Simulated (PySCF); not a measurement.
# 3-methyl-2-pentanone: runs on many settings, part 3 of 3

PySCF 2.14.0. Atoms count from 0.

**6. Spin-spin couplings: OPBE/IGLO-II**

The job: settings as JSON, then the geometry in Å.

```
{"job": {"kind": "j", "xc": "OPBE", "basis": "IGLO-II"}, "charge": 0, "multiplicity": 1}
C     -1.987259     0.892098    -0.597021
C     -1.424685    -0.385262     0.014527
C      0.025425    -0.206358     0.472373
C      0.511404    -1.441668     1.239330
C      0.947093    -0.032038    -0.726964
C      2.053236     0.972971    -0.529299
O      0.815871    -0.664197    -1.743516
H     -1.952502     1.710955     0.119707
H     -1.413935     1.177011    -1.476492
H     -3.021601     0.743610    -0.897551
H     -1.456730    -1.186335    -0.725738
H     -2.037073    -0.683142     0.868399
H      0.101087     0.671821     1.121116
H     -0.117054    -1.614176     2.110201
H      0.465385    -2.317781     0.596562
H      1.538565    -1.312976     1.575010
H      2.561674     0.791836     0.414850
H      1.617848     1.970275    -0.492561
H      2.763448     0.922607    -1.350392
```

Method: OPBE/IGLO-II indirect spin-spin coupling, non-relativistic, gas phase.

Log:

```text
coarse grid: 15048 points
cycle   1  E = -310.8689831558  dE =  4.989e-01  |g| = 9.198e-01  |ddm| = 3.156e+00
cycle   2  E = -310.0561749204  dE =  8.128e-01  |g| = 2.139e+00  |ddm| = 3.623e+00
cycle   3  E = -311.0107323230  dE = -9.546e-01  |g| = 4.352e-01  |ddm| = 3.165e+00
cycle   4  E = -311.0545033307  dE = -4.377e-02  |g| = 9.161e-02  |ddm| = 3.944e-01
cycle   5  E = -311.0561494579  dE = -1.646e-03  |g| = 2.688e-02  |ddm| = 7.913e-02
cycle   6  E = -311.0562975948  dE = -1.481e-04  |g| = 1.078e-02  |ddm| = 2.872e-02
cycle   7  E = -311.0563246532  dE = -2.706e-05  |g| = 1.656e-03  |ddm| = 9.471e-03
cycle   8  E = -311.0563252020  dE = -5.488e-07  |g| = 4.713e-04  |ddm| = 1.965e-03
final grid: 142920 points
cycle   9  E = -311.0325298088  dE = -3.852e-04  |g| = 2.546e-02  |ddm| = 5.937e-02
cycle  10  E = -311.0317307921  dE =  7.990e-04  |g| = 6.875e-02  |ddm| = 6.710e-02
cycle  11  E = -311.0326423669  dE = -9.116e-04  |g| = 5.588e-03  |ddm| = 5.377e-02
cycle  12  E = -311.0326491375  dE = -6.771e-06  |g| = 1.137e-03  |ddm| = 4.576e-03
cycle  13  E = -311.0326494538  dE = -3.163e-07  |g| = 2.857e-04  |ddm| = 1.343e-03
cycle  14  E = -311.0326494727  dE = -1.895e-08  |g| = 1.006e-04  |ddm| = 3.332e-04
cycle  15  E = -311.0326494750  dE = -2.302e-09  |g| = 1.945e-05  |ddm| = 8.884e-05
cycle  16  E = -311.0326494751  dE = -8.936e-11  |g| = 4.879e-06  |ddm| = 2.188e-05
converged SCF energy = -311.0326494751

Indirect spin-spin couplings (Hz)
  i      j    bonds     total        FC       PSO       DSO        SD
  0 C    1 C    1     24.496    24.597    -0.296     0.195         -
  0 C    2 C    2      0.058     0.223    -0.201     0.036         -
  0 C    3 C    3      5.001     5.044     0.019    -0.062         -
  0 C    4 C    3      0.604     0.590    -0.031     0.045         -
  0 C    7 H    1    102.690   101.054     0.924     0.712         -
  0 C    8 H    1    104.449   102.895     0.808     0.746         -
  0 C    9 H    1    103.529   101.936     0.926     0.667         -
  0 C   10 H    2     -4.132    -4.127     0.124    -0.129         -
  0 C   11 H    2     -3.844    -3.810     0.134    -0.168         -
  0 C   12 H    3      3.137     3.120    -0.095     0.112         -
  0 C   13 H    4     -0.209    -0.181     0.169    -0.197         -
  0 C   14 H    4     -0.331    -0.302     0.208    -0.237         -
  0 C   15 H    4      1.179     1.203     0.276    -0.300         -
  1 C    2 C    1     26.776    27.189    -0.682     0.268         -
  1 C    3 C    2      0.250     0.390    -0.167     0.026         -
  1 C    4 C    2     -1.840    -1.735    -0.172     0.067         -
  1 C    5 C    3      0.469     0.475     0.043    -0.049         -
  1 C    6 O    3     -0.655    -0.921     0.276    -0.010         -
  1 C    7 H    2     -4.699    -4.714     0.144    -0.129         -
  1 C    8 H    2     -4.787    -4.812     0.117    -0.093         -
  1 C    9 H    2     -3.397    -3.411     0.160    -0.145         -
  1 C   10 H    1    110.776   109.465     0.294     1.018         -
  1 C   11 H    1    107.436   105.944     0.526     0.966         -
  1 C   12 H    2     -2.635    -2.622    -0.007    -0.006         -
  1 C   13 H    3      2.592     2.592    -0.082     0.083         -
  1 C   14 H    3      2.741     2.738    -0.093     0.096         -
  1 C   15 H    3      9.665     9.719     0.337    -0.391         -
  1 C   16 H    4      0.346     0.378     0.202    -0.234         -
  1 C   17 H    4     -0.278    -0.271     0.080    -0.087         -
  1 C   18 H    4      0.882     0.913     0.267    -0.298         -
  2 C    3 C    1     22.881    23.008    -0.364     0.237         -
  2 C    4 C    1     31.690    33.163    -1.812     0.339         -
  2 C    5 C    2     16.657    16.885    -0.258     0.030         -
  2 C    6 O    2      0.609    -0.825     1.417     0.018         -
  2 C    7 H    3      2.817     2.813    -0.132     0.135         -
  2 C    8 H    3      2.122     2.152    -0.143     0.114         -
  2 C    9 H    3     10.659    10.708     0.305    -0.355         -
  2 C   10 H    2     -4.938    -5.017     0.009     0.070         -
  2 C   11 H    2     -3.192    -3.177    -0.041     0.025         -
  2 C   12 H    1    112.175   110.691     0.240     1.243         -
  2 C   13 H    2     -3.955    -3.995     0.070    -0.030         -
  2 C   14 H    2     -4.601    -4.681     0.082    -0.001         -
  2 C   15 H    2     -2.913    -2.941     0.061    -0.033         -
  2 C   16 H    3      0.112     0.130    -0.189     0.171         -
  2 C   17 H    3     -0.278    -0.254    -0.097     0.074         -
  2 C   18 H    3      4.903     4.959     0.311    -0.368         -
  3 C    4 C    2     -2.065    -1.912    -0.227     0.074         -
  3 C    5 C    3     -0.470    -0.503     0.048    -0.016         -
  3 C    6 O    3     -0.110    -0.220     0.097     0.014         -
  3 C    7 H    4     -0.325    -0.300     0.174    -0.198         -
  3 C    8 H    4     -0.416    -0.384     0.225    -0.258         -
  3 C    9 H    4      0.531     0.549     0.261    -0.279         -
  3 C   10 H    3      1.585     1.595    -0.054     0.044         -
  3 C   11 H    3      3.625     3.617    -0.095     0.102         -
  3 C   12 H    2     -4.332    -4.343     0.087    -0.075         -
  3 C   13 H    1    107.877   106.397     0.750     0.729         -
  3 C   14 H    1    108.537   107.146     0.621     0.770         -
  3 C   15 H    1    102.414   100.858     0.810     0.746         -
  3 C   17 H    4      0.437     0.454     0.219    -0.235         -
  4 C    5 C    1     31.014    32.670    -1.928     0.272         -
  4 C    6 O    1     42.979    26.041    17.034    -0.096         -
  4 C    9 H    4     -0.243    -0.248     0.222    -0.217         -
  4 C   10 H    3      2.801     3.067    -0.435     0.170         -
  4 C   11 H    3      7.535     7.567     0.295    -0.327         -
  4 C   12 H    2     -2.993    -2.577    -0.607     0.190         -
  4 C   13 H    3      8.092     8.066     0.344    -0.318         -
  4 C   14 H    3      2.311     2.323    -0.221     0.209         -
  4 C   15 H    3      1.823     1.756    -0.189     0.257         -
  4 C   16 H    2     -5.625    -5.394    -0.318     0.087         -
  4 C   17 H    2     -6.465    -6.389    -0.188     0.111         -
  4 C   18 H    2     -6.832    -6.413    -0.415    -0.004         -
  5 C    6 O    2     -0.215    -1.978     1.725     0.038         -
  5 C    8 H    5      0.212     0.219    -0.092     0.085         -
  5 C    9 H    5      0.216     0.233     0.227    -0.243         -
  5 C   10 H    4     -0.249    -0.222     0.251    -0.278         -
  5 C   11 H    4      0.950     0.959     0.298    -0.307         -
  5 C   12 H    3      0.993     0.959    -0.190     0.224         -
  5 C   13 H    4     -0.287    -0.280     0.270    -0.277         -
  5 C   16 H    1    103.029   101.317     0.959     0.754         -
  5 C   17 H    1    101.951   100.200     1.002     0.749         -
  5 C   18 H    1    108.691   107.231     0.734     0.725         -
  6 O    8 H    5     -0.372    -0.128    -0.100    -0.145         -
  6 O   12 H    3     -0.738    -1.531     0.490     0.303         -
  6 O   16 H    3     -1.088    -1.683     0.322     0.274         -
  6 O   17 H    3     -0.497    -0.864     0.138     0.228         -
  6 O   18 H    3     -0.938    -1.589     0.636     0.015         -
  7 H    8 H    2    -12.393   -12.388     2.354    -2.359         -
  7 H    9 H    2    -13.428   -13.398     2.541    -2.571         -
  7 H   10 H    3     11.816    11.986     2.522    -2.692         -
  7 H   11 H    3      3.140     3.264     0.319    -0.443         -
  7 H   15 H    5     -0.171    -0.104     0.799    -0.866         -
  8 H    9 H    2    -13.854   -13.830     2.437    -2.461         -
  8 H   10 H    3      3.742     3.843     0.020    -0.121         -
  8 H   11 H    3     12.281    12.458     2.526    -2.703         -
  8 H   12 H    4     -0.307    -0.217     0.062    -0.152         -
  8 H   15 H    5     -0.207    -0.121     0.989    -1.076         -
  9 H   10 H    3      2.889     3.006     0.217    -0.335         -
  9 H   11 H    3      3.389     3.518     0.237    -0.367         -
  9 H   12 H    4     -0.372    -0.271     1.272    -1.373         -
  9 H   14 H    5     -0.162    -0.098     0.813    -0.877         -
  9 H   15 H    5      0.194     0.275     1.193    -1.273         -
 10 H   11 H    2    -12.869   -12.890     1.904    -1.884         -
 10 H   12 H    3      9.357     9.517     2.389    -2.549         -
 10 H   13 H    4     -0.395    -0.286     0.417    -0.526         -
 10 H   15 H    4     -0.577    -0.461     1.334    -1.450         -
 10 H   18 H    5     -0.178    -0.063     0.967    -1.083         -
 11 H   12 H    3      1.683     1.777     0.209    -0.303         -
 11 H   13 H    4     -0.157    -0.263    -1.524     1.630         -
 11 H   14 H    4     -0.371    -0.287     0.081    -0.164         -
 11 H   15 H    4     -0.212    -0.112     1.319    -1.419         -
 12 H   13 H    3      3.735     3.820     0.114    -0.200         -
 12 H   14 H    3     11.619    11.774     2.453    -2.608         -
 12 H   15 H    3      3.034     3.113     0.029    -0.108         -
 12 H   17 H    4      0.746     0.662    -1.341     1.424         -
 12 H   18 H    4      1.245     1.328     1.390    -1.472         -
 13 H   14 H    2    -12.970   -12.939     2.354    -2.385         -
 13 H   15 H    2    -13.583   -13.560     2.415    -2.438         -
 14 H   15 H    2    -13.398   -13.379     2.286    -2.305         -
 15 H   16 H    5      0.195     0.021    -1.891     2.064         -
 16 H   17 H    2    -17.706   -17.750     2.410    -2.366         -
 16 H   18 H    2    -11.832   -11.818     2.570    -2.584         -
 17 H   18 H    2    -13.915   -13.912     2.519    -2.522         -
```

Wall time 36 s (1 thread of Arm Neoverse V2, shared host); peak memory 0.74 GiB.

Key values: J(C2,H12) 112.2 Hz, J(C1,H10) 110.8 Hz, J(C1,H11) 107.4 Hz (means over like pairs).

**7. Side by side: spin-spin couplings**

Couplings (Hz), each a mean over the pairs like the one named, with basis size and wall time:

| run | C2–H12 | C1–H10 | C1–H11 | C3–H13 | C5–H16 | C0–H7 | C4–O6 | functions | time |
| --- | --- | --- | --- | --- | --- | --- | --- | --- | --- |
| LDA/3-21G | 91.8 | 90.5 | 88.3 | 86.0 | 85.7 | 84.3 | 28.2 | 87 | 5.1 s |
| OPBE/IGLO-II | 112.2 | 110.8 | 107.4 | 106.3 | 104.6 | 103.6 | 43.0 | 226 | 36 s |

**8. Outcome**

The summary covers parts 1 to 3.

```
                                                              quantity                                            value
                                13C shifts against TMS (PBE0/pcSseg-1)          218.9, 52.1, 34.2, 30.6, 21.9, 15.4 ppm
1H shifts against TMS (PBE0/pcSseg-1, means over atoms taken as alike)           2.28, 2.19, 2.08, 1.10, 1.07, 0.84 ppm
                                17O shifts against H2O (PBE0/pcSseg-1)                                        651.6 ppm
                                       lowest singlet (PBE0/def2-SVPD)                      4.45 eV (279 nm), f = 0.000
                              brightest single state of those computed                      state 6, 7.71 eV, f = 0.032
                                                        lowest triplet                                          3.86 eV
                             largest coupling of the table (LDA/3-21G)                          1J(C,H) C2–H12, 91.8 Hz
                              range of J(C2,H12), mean over like pairs                                 91.8 to 112.2 Hz
                                         property runs in this session  5, of which 1 failed and 0 gave unsound results
```

What this shows: Single values in the summary come from the first sound run of each kind (PBE0/pcSseg-1; PBE0/def2-SVPD; LDA/3-21G), which need not be the best level. C4 (ketone carbonyl carbon) lies farthest downfield among carbon, at 218.9 ppm; low-lying n→π* states of the double bond to the heteroatom give a large paramagnetic term (-283 ppm). H12 (hydrogen on an sp3 CH α to a carbonyl) lies farthest downfield among hydrogen, at 2.28 ppm; α to C=O. At PBE0/pcSseg-1: Shielding is most anisotropic at O6 (span 1270 ppm, paramagnetic term -718 ppm). The lowest singlet, at 4.45 eV, is HOMO→LUMO 0.98 and is dark; of the 6 states computed, the strongest absorption comes from state 6 at 7.71 eV (the last computed, so partners may be missing). The lowest triplet lies 0.59 eV below the lowest singlet (triplets in Tamm-Dancoff, singlets in full TDDFT). At PBE0/def2-SVPD, states above −ε(HOMO) (7.17 eV) lie where TDDFT describes them poorly and they hang on the basis; the brightest is among them. The basis of LDA/3-21G has no polarisation functions, so its couplings are far from converged. Of the pairs tabulated at LDA/3-21G, C2–H12 couples most strongly (91.8 Hz; Fermi contact 89.6 Hz). Couplings across rotatable bonds belong to this one conformer; where others are populated, the observed values are averages. The coupling C2–H12, as a mean over pairs of its kind, runs from 91.8 Hz (LDA/3-21G) to 112.2 Hz (OPBE/IGLO-II). Couplings from bases without tight functions are rough.
